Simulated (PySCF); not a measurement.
# C2H3Ga: NMR shifts at several levels of theory, part 2 of 2

PySCF 2.14.0. Atoms count from 0.

### 7 Nuclear shieldings: BHandHLYP/pcSseg-2

Job settings and geometry (Å):

```
{"job": {"kind": "nmr", "xc": "BHandHLYP", "basis": "pcSseg-2", "pop": false}, "charge": 0, "multiplicity": 1}
C     -1.579008     0.176957     1.039129
C     -0.524766     0.070971     0.432696
Ga     1.122216    -0.127927    -0.527501
H     -2.506164     0.263644     1.578956
H      1.547274     1.007382    -1.513432
H      1.964890    -1.420679    -0.281583
```

Level: GIAO BHandHLYP/pcSseg-2 NMR shielding, non-relativistic, gas phase.

What it wrote:

```text
coarse grid: 25192 points
cycle   1  E = -2002.7071963218  dE = -4.278e-01  |g| = 9.224e-01  |ddm| = 2.058e+00
cycle   2  E = -2002.6969640198  dE =  1.023e-02  |g| = 1.034e+00  |ddm| = 8.243e-01
cycle   3  E = -2002.7718701205  dE = -7.491e-02  |g| = 7.205e-02  |ddm| = 3.679e-01
cycle   4  E = -2002.7722067540  dE = -3.366e-04  |g| = 2.371e-02  |ddm| = 5.141e-02
cycle   5  E = -2002.7723465116  dE = -1.398e-04  |g| = 7.372e-03  |ddm| = 3.461e-02
cycle   6  E = -2002.7723557945  dE = -9.283e-06  |g| = 4.683e-03  |ddm| = 9.306e-03
cycle   7  E = -2002.7723614463  dE = -5.652e-06  |g| = 3.818e-04  |ddm| = 4.398e-03
final grid: 51824 points
cycle   8  E = -2002.7723511227  dE = -6.732e-08  |g| = 4.093e-04  |ddm| = 1.161e-03
cycle   9  E = -2002.7723511309  dE = -8.184e-09  |g| = 5.207e-04  |ddm| = 4.935e-04
cycle  10  E = -2002.7723511512  dE = -2.029e-08  |g| = 4.699e-05  |ddm| = 1.706e-04
cycle  11  E = -2002.7723511532  dE = -2.013e-09  |g| = 4.184e-05  |ddm| = 8.708e-05
cycle  12  E = -2002.7723511542  dE = -9.741e-10  |g| = 1.477e-05  |ddm| = 5.533e-05
converged SCF energy = -2002.7723511542

GIAO shielding tensors (ppm)
atom      isotropic    diamagn.    paramagn.     s11        s22        s33       span
  0 C       68.094     260.206    -192.112     -8.660     -8.613    221.554    230.215
  1 C       83.469     256.870    -173.401    -24.772    -18.415    293.592    318.364
  2 Ga    1327.906    2638.370   -1310.464   1121.589   1365.912   1496.216    374.627
  3 H       28.584      31.639      -3.055     24.187     24.537     37.030     12.843
  4 H       26.017      28.037      -2.020     20.873     21.477     35.702     14.830
  5 H       26.003      27.995      -1.992     20.876     21.465     35.668     14.792
```

Wall time 7.5 s (1 thread of Arm Neoverse V2, shared host); peak memory 0.83 GiB.

In short: δ C0 116.2, C1 100.8, Ga2 418, H4 5.44, H3 2.86 ppm (means over like atoms).

### 8 Shielding tensors: CAM-B3LYP/pcSseg-2

Settings changed since step 7:

```diff
@@ -1,2 +1,2 @@
-{"job": {"kind": "nmr", "xc": "BHandHLYP", "basis": "pcSseg-2", "pop": false}, "charge": 0, "multiplicity": 1}
+{"job": {"kind": "nmr", "xc": "CAM-B3LYP", "basis": "pcSseg-2", "pop": false}, "charge": 0, "multiplicity": 1}
 C     -1.579008     0.176957     1.039129
```

Level: GIAO CAM-B3LYP/pcSseg-2 NMR shielding, non-relativistic, gas phase.

What it wrote:

```text
coarse grid: 25192 points
cycle   1  E = -2002.8437837326  dE = -4.255e-01  |g| = 1.148e+00  |ddm| = 2.007e+00
cycle   2  E = -2002.7967906965  dE =  4.699e-02  |g| = 1.441e+00  |ddm| = 9.105e-01
cycle   3  E = -2002.9330891453  dE = -1.363e-01  |g| = 8.963e-02  |ddm| = 4.648e-01
cycle   4  E = -2002.9336008917  dE = -5.117e-04  |g| = 2.729e-02  |ddm| = 7.315e-02
cycle   5  E = -2002.9337974472  dE = -1.966e-04  |g| = 3.372e-03  |ddm| = 3.896e-02
cycle   6  E = -2002.9337986126  dE = -1.165e-06  |g| = 3.732e-03  |ddm| = 9.585e-03
cycle   7  E = -2002.9338019144  dE = -3.302e-06  |g| = 5.088e-04  |ddm| = 3.100e-03
final grid: 51824 points
cycle   8  E = -2002.9337893803  dE =  8.457e-09  |g| = 7.802e-04  |ddm| = 9.772e-04
cycle   9  E = -2002.9337892294  dE =  1.510e-07  |g| = 1.258e-03  |ddm| = 1.114e-03
cycle  10  E = -2002.9337894735  dE = -2.441e-07  |g| = 6.769e-05  |ddm| = 6.931e-04
cycle  11  E = -2002.9337894747  dE = -1.198e-09  |g| = 2.506e-05  |ddm| = 6.468e-05
cycle  12  E = -2002.9337894751  dE = -4.511e-10  |g| = 1.214e-05  |ddm| = 3.324e-05
converged SCF energy = -2002.9337894751

GIAO shielding tensors (ppm)
atom      isotropic    diamagn.    paramagn.     s11        s22        s33       span
  0 C       66.182     260.098    -193.916    -11.166     -9.582    219.295    230.460
  1 C       79.405     257.940    -178.535    -30.843    -22.536    291.593    322.436
  2 Ga    1223.148    2638.245   -1415.097    973.027   1243.606   1452.809    479.782
  3 H       28.498      31.372      -2.875     24.167     24.561     36.765     12.597
  4 H       25.595      27.670      -2.075     20.432     21.261     35.092     14.661
  5 H       25.581      27.638      -2.057     20.435     21.249     35.060     14.625
```

Run time: 11 s. Hardware: 1 thread of Arm Neoverse V2, shared host; peak memory 0.88 GiB.

Key values: δ C0 116.4, C1 103.1, Ga2 483, H4 5.75, H3 2.84 ppm (means over like atoms).

### 9 NMR shieldings: wB97X-D/pcSseg-2

Settings changed since step 8:

```diff
@@ -1,2 +1,2 @@
-{"job": {"kind": "nmr", "xc": "CAM-B3LYP", "basis": "pcSseg-2", "pop": false}, "charge": 0, "multiplicity": 1}
+{"job": {"kind": "nmr", "xc": "wB97X-D", "basis": "pcSseg-2", "pop": false}, "charge": 0, "multiplicity": 1}
 C     -1.579008     0.176957     1.039129
```

Method: GIAO wB97X-D/pcSseg-2 NMR shielding, non-relativistic, gas phase.

What it wrote:

```text
coarse grid: 25192 points
cycle   1  E = -2002.8072854804  dE = -4.457e-01  |g| = 1.082e+00  |ddm| = 1.979e+00
cycle   2  E = -2002.7828329093  dE =  2.445e-02  |g| = 1.291e+00  |ddm| = 8.531e-01
cycle   3  E = -2002.8883572616  dE = -1.055e-01  |g| = 9.400e-02  |ddm| = 4.018e-01
cycle   4  E = -2002.8890523232  dE = -6.951e-04  |g| = 2.408e-02  |ddm| = 8.011e-02
cycle   5  E = -2002.8892090285  dE = -1.567e-04  |g| = 3.301e-03  |ddm| = 4.420e-02
cycle   6  E = -2002.8892144333  dE = -5.405e-06  |g| = 2.007e-03  |ddm| = 1.324e-02
final grid: 51824 points
cycle   7  E = -2002.8893234659  dE = -1.292e-06  |g| = 3.180e-03  |ddm| = 7.264e-03
cycle   8  E = -2002.8893205382  dE =  2.928e-06  |g| = 4.848e-03  |ddm| = 5.632e-03
cycle   9  E = -2002.8893257333  dE = -5.195e-06  |g| = 8.362e-05  |ddm| = 3.516e-03
cycle  10  E = -2002.8893257377  dE = -4.316e-09  |g| = 4.195e-05  |ddm| = 1.267e-04
cycle  11  E = -2002.8893257388  dE = -1.138e-09  |g| = 2.345e-05  |ddm| = 6.208e-05
cycle  12  E = -2002.8893257391  dE = -2.856e-10  |g| = 1.118e-05  |ddm| = 2.830e-05
converged SCF energy = -2002.8893257391

GIAO shielding tensors (ppm)
atom      isotropic    diamagn.    paramagn.     s11        s22        s33       span
  0 C       68.508     261.432    -192.924     -9.276     -7.368    222.168    231.444
  1 C       83.250     256.767    -173.517    -24.560    -16.810    291.119    315.679
  2 Ga    1239.661    2638.955   -1399.294    996.735   1263.092   1459.155    462.419
  3 H       28.537      31.465      -2.928     24.136     24.523     36.952     12.816
  4 H       25.647      27.787      -2.140     20.471     21.302     35.168     14.697
  5 H       25.633      27.743      -2.110     20.473     21.290     35.136     14.663
```

It took 11 s on 1 thread of Arm Neoverse V2, shared host; peak memory 0.76 GiB.

Key values: δ C0 115.9, C1 101.2, Ga2 472, H4 5.72, H3 2.82 ppm (means over like atoms).

### 10 NMR shieldings: LC-wPBE/pcSseg-2

Settings changed since step 9:

```diff
@@ -1,2 +1,2 @@
-{"job": {"kind": "nmr", "xc": "wB97X-D", "basis": "pcSseg-2", "pop": false}, "charge": 0, "multiplicity": 1}
+{"job": {"kind": "nmr", "xc": "LC-wPBE", "basis": "pcSseg-2", "pop": false}, "charge": 0, "multiplicity": 1}
 C     -1.579008     0.176957     1.039129
```

Level: GIAO LC-wPBE/pcSseg-2 NMR shielding, non-relativistic, gas phase.

What it wrote:

```text
coarse grid: 25192 points
cycle   1  E = -2002.4538524796  dE = -4.577e-01  |g| = 1.195e+00  |ddm| = 1.971e+00
cycle   2  E = -2002.4279126971  dE =  2.594e-02  |g| = 1.422e+00  |ddm| = 8.067e-01
cycle   3  E = -2002.5445616080  dE = -1.166e-01  |g| = 9.432e-02  |ddm| = 3.757e-01
cycle   4  E = -2002.5454113371  dE = -8.497e-04  |g| = 2.177e-02  |ddm| = 8.188e-02
cycle   5  E = -2002.5455371059  dE = -1.258e-04  |g| = 7.476e-03  |ddm| = 3.967e-02
cycle   6  E = -2002.5455498939  dE = -1.279e-05  |g| = 4.952e-03  |ddm| = 1.555e-02
cycle   7  E = -2002.5455560016  dE = -6.108e-06  |g| = 4.899e-04  |ddm| = 5.302e-03
final grid: 51824 points
cycle   8  E = -2002.5455053167  dE = -2.147e-07  |g| = 5.098e-04  |ddm| = 1.577e-03
cycle   9  E = -2002.5455053314  dE = -1.467e-08  |g| = 6.788e-04  |ddm| = 6.479e-04
cycle  10  E = -2002.5455053837  dE = -5.225e-08  |g| = 5.001e-05  |ddm| = 3.327e-04
cycle  11  E = -2002.5455053870  dE = -3.358e-09  |g| = 2.655e-05  |ddm| = 1.385e-04
cycle  12  E = -2002.5455053873  dE = -3.201e-10  |g| = 1.182e-05  |ddm| = 3.017e-05
converged SCF energy = -2002.5455053873

GIAO shielding tensors (ppm)
atom      isotropic    diamagn.    paramagn.     s11        s22        s33       span
  0 C       67.889     262.358    -194.469    -12.964    -11.818    228.448    241.413
  1 C       85.120     257.107    -171.987    -21.772    -18.338    295.469    317.241
  2 Ga    1241.201    2638.754   -1397.553   1002.863   1260.879   1459.860    456.997
  3 H       28.668      30.950      -2.281     24.136     24.508     37.361     13.224
  4 H       25.768      27.819      -2.050     20.597     21.412     35.295     14.698
  5 H       25.755      27.778      -2.023     20.600     21.402     35.263     14.664
```

It took 14 s on 1 thread of Arm Neoverse V2, shared host; peak memory 0.92 GiB.

In short: δ C0 120.4, C1 103.2, Ga2 470, H4 5.56, H3 2.65 ppm (means over like atoms).

### 11 Shielding tensors: PBE0/6-31G

Settings changed since step 10:

```diff
@@ -1,2 +1,2 @@
-{"job": {"kind": "nmr", "xc": "LC-wPBE", "basis": "pcSseg-2", "pop": false}, "charge": 0, "multiplicity": 1}
+{"job": {"kind": "nmr", "xc": "PBE0", "basis": "6-31G", "pop": true}, "charge": 0, "multiplicity": 1}
 C     -1.579008     0.176957     1.039129
```

Level: GIAO PBE0/6-31G NMR shielding, non-relativistic, gas phase.

What it wrote:

```text
coarse grid: 25192 points
cycle   1  E = -2002.0387585389  dE = -3.534e-01  |g| = 2.940e-01  |ddm| = 2.525e+00
cycle   2  E = -2002.0326380256  dE =  6.121e-03  |g| = 3.421e-01  |ddm| = 7.974e-01
cycle   3  E = -2002.0636635211  dE = -3.103e-02  |g| = 1.051e-01  |ddm| = 3.954e-01
cycle   4  E = -2002.0664314544  dE = -2.768e-03  |g| = 2.908e-02  |ddm| = 1.192e-01
cycle   5  E = -2002.0666479188  dE = -2.165e-04  |g| = 4.646e-03  |ddm| = 2.903e-02
cycle   6  E = -2002.0666505800  dE = -2.661e-06  |g| = 1.163e-03  |ddm| = 5.191e-03
final grid: 51824 points
cycle   7  E = -2002.0666498714  dE = -8.310e-08  |g| = 1.216e-03  |ddm| = 3.148e-03
cycle   8  E = -2002.0666498672  dE =  4.181e-09  |g| = 1.309e-03  |ddm| = 2.588e-03
cycle   9  E = -2002.0666500541  dE = -1.869e-07  |g| = 1.347e-04  |ddm| = 1.284e-03
cycle  10  E = -2002.0666500588  dE = -4.676e-09  |g| = 3.098e-05  |ddm| = 1.277e-04
cycle  11  E = -2002.0666500591  dE = -2.747e-10  |g| = 4.580e-06  |ddm| = 4.267e-05
converged SCF energy = -2002.0666500591

GIAO shielding tensors (ppm)
atom      isotropic    diamagn.    paramagn.     s11        s22        s33       span
  0 C       91.305     275.648    -184.342     24.129     28.976    220.811    196.682
  1 C      107.286     268.170    -160.884      8.296     26.931    286.631    278.335
  2 Ga    1669.330    2626.738    -957.408   1455.988   1739.662   1812.340    356.352
  3 H       29.395      29.620      -0.225     25.587     25.947     36.650     11.064
  4 H       26.068      27.909      -1.841     20.131     22.592     35.482     15.351
  5 H       26.057      27.877      -1.821     20.131     22.584     35.455     15.324
```

It took 2.5 s on 1 thread of Arm Neoverse V2, shared host; peak memory 0.31 GiB.

Key values: δ C0 108.2, C1 92.2, Ga2 373, H4 6.55, H3 3.22 ppm (means over like atoms).

### 12 Comparing the runs: NMR shifts

Shifts (ppm), means over like atoms, with basis size and wall time:

```csv
run,C0,C1,H4,H3,Ga2,functions,time
PBE0/pcSseg-2,115.0,102.5,5.74,2.80,455,177,7.6 s
mPW1PW91/pcSseg-2,114.6,102.2,5.72,2.78,450,177,7.2 s
WP04/pcSseg-2,104.7,96.4,4.95,2.42,366,177,8 s
B97-2/pcSseg-2,110.8,99.4,5.65,2.77,437,177,7.5 s
BHandHLYP/pcSseg-2,116.2,100.8,5.44,2.86,418,177,7.5 s
CAM-B3LYP/pcSseg-2,116.4,103.1,5.75,2.84,483,177,11 s
wB97X-D/pcSseg-2,115.9,101.2,5.72,2.82,472,177,11 s
LC-wPBE/pcSseg-2,120.4,103.2,5.56,2.65,470,177,14 s
PBE0/6-31G,108.2,92.2,6.55,3.22,373,51,2.5 s
```

### 13 Summary of results

What follows sums up all 2 parts.

```
                                                              quantity                   value
                                                           point group                     C2v
                                  rotational constants (main isotopes)  132.11, 3.63, 3.53 GHz
                                13C shifts against TMS (PBE0/pcSseg-2)        115.0, 102.5 ppm
1H shifts against TMS (PBE0/pcSseg-2, means over atoms taken as alike)          5.74, 2.80 ppm
                             71Ga shifts against GaH4- (PBE0/pcSseg-2)                 455 ppm
                                             range of the shift of Ga2          366 to 483 ppm
```

Single values in the summary come from the first run of each kind that ended normally (PBE0/pcSseg-2), which need not be the best level. The optimisation took 7 steps and gained 0.102 eV; among the close pairs (by a distance rule), C0–C1 changed most, from 1.186 to 1.221 Å. At PBE0/pcSseg-2: The widest tensor belongs to Ga2: span 423 ppm, with a paramagnetic part of -1376 ppm. Across the 9 runs the shift of Ga2 moves most, between 366 (WP04/pcSseg-2) and 483 ppm (CAM-B3LYP/pcSseg-2). Part of that comes from the computed reference. Spin-orbit coupling is left out, which matters for shieldings and couplings at and beside the heavy atoms.
